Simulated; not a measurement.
# RaI2 (CdI2 type): response to moved atoms and strain, part 2 of 2

How does RaI2 (CdI2 type) push back when it is distorted? Each run changes the relaxed cell in one way. The cell was built by placing the elements on the sites of a structure type; the runs don't test whether it is the stable form.

DFT PBE, scalar-relativistic, plane waves, PAW.

### Step 5. Strain e4 = -0.02, atoms carried along

File input.yaml:

```yaml
crystal:
  lattice:
    - [5.3642567631, 1.0e-10, 0.0]
    - [-2.6821283816, 4.6455826292, -0.0464558263]
    - [0.0, -0.0971032679, 9.7103267888]
  atoms:
    - { symbol: Ra, position: [0.0, 0.0, 0.0] }
    - { symbol: I, position: [0.3333333333, 0.6666666667, 0.1822446422] }
    - { symbol: I, position: [0.6666666667, 0.3333333333, 0.8177553578] }
basis:
  ecutwfc: 600
  ecutrho_ratio: 5
kpoints:
  mp_grid: { grid: [6, 6, 4] }
hamiltonian:
  xc: pbe
scf:
  occupations: { method: gaussian, width: 0.05 }
output:
  forces: true
  stress: true
  eigenvalues: true
```

Launch:

```bash
$ dft run input.yaml --threads 2 --pin off --max-ram 3072MiB --backend cpu --events-out ev --progress --plain --runs-dir out
```

The log of the run, shortened:

```text
Warning: RAYON_NUM_THREADS=2 ignored (pool sized by the plan → 2); use --threads N
[...]
Pseudopotentials: kind: paw
Pseudopotential: Ra, paw, valence charge 20, recommended cutoff 540 eV (normal), Ra.paw
Pseudopotential: I, paw, valence charge 17, recommended cutoff 420 eV (normal), I.paw
Functional definition: PBE
[...]
Crystal: 3 atoms, lattice volume = 241.958 Å³
Basis set: ecut = 600 eV, 8073 PW (Γ), exchange–correlation on 96×96×180 points (8 copies of the dense FFT grid, shifted against one another)
Bands: 33, of which v1, the nominal top of the filled ones, is band 27 counted from 1 (26 counted from 0)
Symmetry: 4 space group operations
Space group: C2/m (ITA 12), of the structure as read, at distance tolerance 6.2e-5 Å
k-points: 47 of 144
[...]
SCF iter   1: F=—  HF=-30389.348228 eV  |F-HF|=—  |Δ(HF+E_count)|=         —  Δρ=1.11e-2  dr2=8.34e-1  ethr=3.10e-3  ⟨swp⟩=11.6  Hψ=8975  notcnv=0
[...]
SCF iter   8: F=-30389.208877 eV  HF=-30389.208877 eV  |F-HF|=1.85e-8  |Δ(HF+E_count)|=   3.61e-7  Δρ=2.53e-6  dr2=2.19e-8  ethr=1.85e-10  ⟨swp⟩=10.4  Hψ=7869  notcnv=0
[...]
SCF converged after 8 iterations
Free energy (F): -30389.208877 eV
[...]
E sigma→0 (E₀):  -30389.208877 eV
Fermi energy:    2.253450 eV
[...]
--- Forces (eV/Å), atoms counted from 1 ---
  atom   1  Ra     0.00000000     0.00000000     0.00000000
  atom   2  I     -0.00000000     0.06446777     0.01176717
  atom   3  I      0.00000000    -0.06446777    -0.01176717
[...]
--- Stress (GPa, compression-positive) ---
       -0.064628      -0.000000      -0.000000
       -0.000000       0.115675       0.149472
       -0.000000       0.149472       0.009696
  P = ⅓ Tr σ = 0.0202 GPa (0.202 kbar)
--- Band table (eV; the first three rows and the last of 47) ---
[...]
```

It took 42 s on 2 threads of Arm Neoverse N1, shared host; peak memory 1.3 GiB.

In short: volume 80.653 Å³/atom, pressure 0.02 GPa, gap on the mesh 4.09 eV.

Forces on the atoms, as numbers:

| atom | x (eV/Å) | y (eV/Å) | z (eV/Å) |
| --- | --- | --- | --- |
| I2 | 0.000 | 0.064 | 0.012 |
| I3 | 0.000 | -0.064 | -0.012 |

### Step 6. All atoms moved at random (σ = 0.15 Å), cell strained at random (1 %)

File input.yaml:

```yaml
crystal:
  lattice:
    - [5.37002311, 0.0425657011, 0.1022369565]
    - [-2.6481485766, 4.6680973277, -0.0162933129]
    - [0.1850683704, 0.072792535, 9.4578072911]
  atoms:
    - { symbol: Ra, position: [0.0001534882, -0.0088817045, 0.0132952039] }
    - { symbol: I, position: [0.3612127054, 0.678052392, 0.1719727336] }
    - { symbol: I, position: [0.6386338064, 0.3308293125, 0.8147320625] }
basis:
  ecutwfc: 600
  ecutrho_ratio: 5
kpoints:
  mp_grid: { grid: [6, 6, 4] }
hamiltonian:
  xc: pbe
scf:
  occupations: { method: gaussian, width: 0.05 }
output:
  forces: true
  stress: true
  eigenvalues: true
```

Launch:

```bash
$ dft run input.yaml --threads 2 --pin off --max-ram 3072MiB --backend cpu --events-out ev --progress --plain --runs-dir out
```

The log of the run, shortened:

```text
Warning: RAYON_NUM_THREADS=2 ignored (pool sized by the plan → 2); use --threads N
[...]
Pseudopotentials: kind: paw
Pseudopotential: Ra, paw, valence charge 20, recommended cutoff 540 eV (normal), Ra.paw
Pseudopotential: I, paw, valence charge 17, recommended cutoff 420 eV (normal), I.paw
Functional definition: PBE
[...]
Crystal: 3 atoms, lattice volume = 238.051 Å³
Basis set: ecut = 600 eV, 7943 PW (Γ), exchange–correlation on 96×96×180 points (8 copies of the dense FFT grid, shifted against one another)
Bands: 33, of which v1, the nominal top of the filled ones, is band 27 counted from 1 (26 counted from 0)
Symmetry: 1 space group operations
Space group: P1 (ITA 1), of the structure as read, at distance tolerance 6.2e-5 Å
k-points: 76 of 144 (time reversal used)
[...]
SCF iter   1: F=—  HF=-30389.233188 eV  |F-HF|=—  |Δ(HF+E_count)|=         —  Δρ=1.15e-2  dr2=9.06e-1  ethr=3.10e-3  ⟨swp⟩=11.3  Hψ=14453  notcnv=0
[...]
SCF iter   8: F=-30389.063063 eV  HF=-30389.063063 eV  |F-HF|=1.57e-8  |Δ(HF+E_count)|=   3.91e-7  Δρ=2.95e-6  dr2=2.99e-8  ethr=1.85e-10  ⟨swp⟩=10.6  Hψ=12842  notcnv=0
[...]
SCF converged after 8 iterations
Free energy (F): -30389.063063 eV
[...]
E sigma→0 (E₀):  -30389.063063 eV
Fermi energy:    2.412487 eV
[...]
--- Forces (eV/Å), atoms counted from 1 ---
  atom   1  Ra     0.17482644     0.22111958    -0.57356462
  atom   2  I     -0.48649074    -0.31981863     0.48837992
  atom   3  I      0.31165217     0.09869558     0.08518177
[...]
--- Stress (GPa, compression-positive) ---
        0.907012       0.492834      -0.863038
        0.492834       0.183279      -0.436575
       -0.863038      -0.436575       0.336114
  P = ⅓ Tr σ = 0.4755 GPa (4.755 kbar)
--- Band table (eV; the first three rows and the last of 76) ---
[...]
```

Wall time 78 s (2 threads of Arm Neoverse N1, shared host); peak memory 1.4 GiB.

In short: volume 79.350 Å³/atom, pressure 0.48 GPa, mesh gap 3.91 eV.

Forces on the atoms, as numbers:

| atom | x (eV/Å) | y (eV/Å) | z (eV/Å) |
| --- | --- | --- | --- |
| Ra1 | 0.175 | 0.221 | -0.574 |
| I2 | -0.486 | -0.320 | 0.488 |
| I3 | 0.312 | 0.099 | 0.085 |

### Step 7. All atoms moved at random (σ = 0.1 Å), cell strained at random (1 %)

File input.yaml:

```yaml
crystal:
  lattice:
    - [5.4076100906, 0.0025001088, 0.0110561194]
    - [-2.7016398877, 4.6772938311, 0.0070884562]
    - [0.0200136827, 0.0263713945, 9.6880261543]
  atoms:
    - { symbol: Ra, position: [-0.0276744252, -0.0285592019, 0.0131367763] }
    - { symbol: I, position: [0.347953986, 0.6808889994, 0.174616894] }
    - { symbol: I, position: [0.6797204391, 0.3476702025, 0.8122463297] }
basis:
  ecutwfc: 600
  ecutrho_ratio: 5
kpoints:
  mp_grid: { grid: [6, 6, 4] }
hamiltonian:
  xc: pbe
scf:
  occupations: { method: gaussian, width: 0.05 }
output:
  forces: true
  stress: true
  eigenvalues: true
```

Launch:

```bash
$ dft run input.yaml --threads 2 --pin off --max-ram 3072MiB --backend cpu --events-out ev --progress --plain --runs-dir out
```

The log of the run, shortened:

```text
Warning: RAYON_NUM_THREADS=2 ignored (pool sized by the plan → 2); use --threads N
[...]
Pseudopotentials: kind: paw
Pseudopotential: Ra, paw, valence charge 20, recommended cutoff 540 eV (normal), Ra.paw
Pseudopotential: I, paw, valence charge 17, recommended cutoff 420 eV (normal), I.paw
Functional definition: PBE
[...]
Crystal: 3 atoms, lattice volume = 245.102 Å³
Basis set: ecut = 600 eV, 8153 PW (Γ), exchange–correlation on 100×100×180 points (8 copies of the dense FFT grid, shifted against one another)
Bands: 33, of which v1, the nominal top of the filled ones, is band 27 counted from 1 (26 counted from 0)
Symmetry: 1 space group operations
Space group: P1 (ITA 1), of the structure as read, at distance tolerance 6.3e-5 Å
k-points: 76 of 144 (time reversal used)
[...]
SCF iter   1: F=—  HF=-30389.256992 eV  |F-HF|=—  |Δ(HF+E_count)|=         —  Δρ=1.13e-2  dr2=9.12e-1  ethr=3.10e-3  ⟨swp⟩=11.4  Hψ=14479  notcnv=0
[...]
SCF iter   8: F=-30389.090936 eV  HF=-30389.090936 eV  |F-HF|=2.25e-8  |Δ(HF+E_count)|=   3.77e-7  Δρ=2.94e-6  dr2=2.90e-8  ethr=1.85e-10  ⟨swp⟩=10.5  Hψ=12825  notcnv=0
[...]
SCF converged after 8 iterations
Free energy (F): -30389.090936 eV
[...]
E sigma→0 (E₀):  -30389.090936 eV
Fermi energy:    2.188839 eV
[...]
--- Forces (eV/Å), atoms counted from 1 ---
  atom   1  Ra     0.34352590     0.46131242    -0.61986709
  atom   2  I     -0.31952543    -0.32286840     0.36984068
  atom   3  I     -0.02399747    -0.13843574     0.25003096
[...]
--- Stress (GPa, compression-positive) ---
        0.432307       0.243104      -0.294588
        0.243104      -0.080459      -0.153534
       -0.294588      -0.153534       0.031706
  P = ⅓ Tr σ = 0.1279 GPa (1.279 kbar)
--- Band table (eV; the first three rows and the last of 76) ---
[...]
```

Wall time 81 s (2 threads of Arm Neoverse N1, shared host); peak memory 1.4 GiB.

Read off: volume 81.701 Å³/atom, pressure 0.13 GPa, gap on the mesh 3.98 eV.

Forces on the atoms, as numbers:

| atom | x (eV/Å) | y (eV/Å) | z (eV/Å) |
| --- | --- | --- | --- |
| Ra1 | 0.344 | 0.461 | -0.620 |
| I2 | -0.320 | -0.323 | 0.370 |
| I3 | -0.024 | -0.138 | 0.250 |

### Step 8. The distortions side by side

The summary covers parts 1 to 2.

| change | change of free energy (meV/atom) | largest force (eV/Å) | largest change of stress (GPa) |
| --- | --- | --- | --- |
| atom 3 (I) moved 0.08 Å along z | 2.11 | 0.149 | 0.19 |
| atom 3 (I) moved 0.02 Å along x | 0.10 | 0.031 | 0.04 |
| strain e4 = +0.02, atoms carried along | 0.72 | 0.062 | 0.14 |
| strain e4 = -0.02, atoms carried along | 0.75 | 0.066 | 0.15 |
| all atoms moved at random (σ = 0.15 Å), cell strained at random (1 %) | 49.35 | 0.760 | 0.89 |
| all atoms moved at random (σ = 0.1 Å), cell strained at random (1 %) | 40.06 | 0.846 | 0.41 |

Moving atom 3 by 0.08 Å meets a restoring force of 0.139 eV/Å along the move, a force constant of about 1.7 eV/Å². Moving atom 3 by 0.02 Å meets a restoring force of 0.029 eV/Å along the move, a force constant of about 1.5 eV/Å². The strain e4 = +0.02 changes that stress component by -0.14 GPa (compression positive), a ratio of 7 GPa; that is a secant over a finite strain with the atoms carried along, not the elastic constant. The strain e4 = -0.02 changes that stress component by +0.15 GPa (compression positive), a ratio of 7 GPa; that is a secant over a finite strain with the atoms carried along, not the elastic constant. No change lowers the energy by more than 0.5 meV/atom; other distortions weren't tried. Spin–orbit coupling is left out, though the cell holds Ra; in elements this heavy it can shift levels and gaps by tenths of an eV. No dispersion term is included, so distances between weakly bound layers or units are the least certain numbers.

The gaps are Kohn-Sham values of a semilocal functional, not quasiparticle or optical gaps. Such gaps usually fall short of the measured ones; spin-orbit coupling, left out here, narrows gaps with I, so the two errors partly cancel.
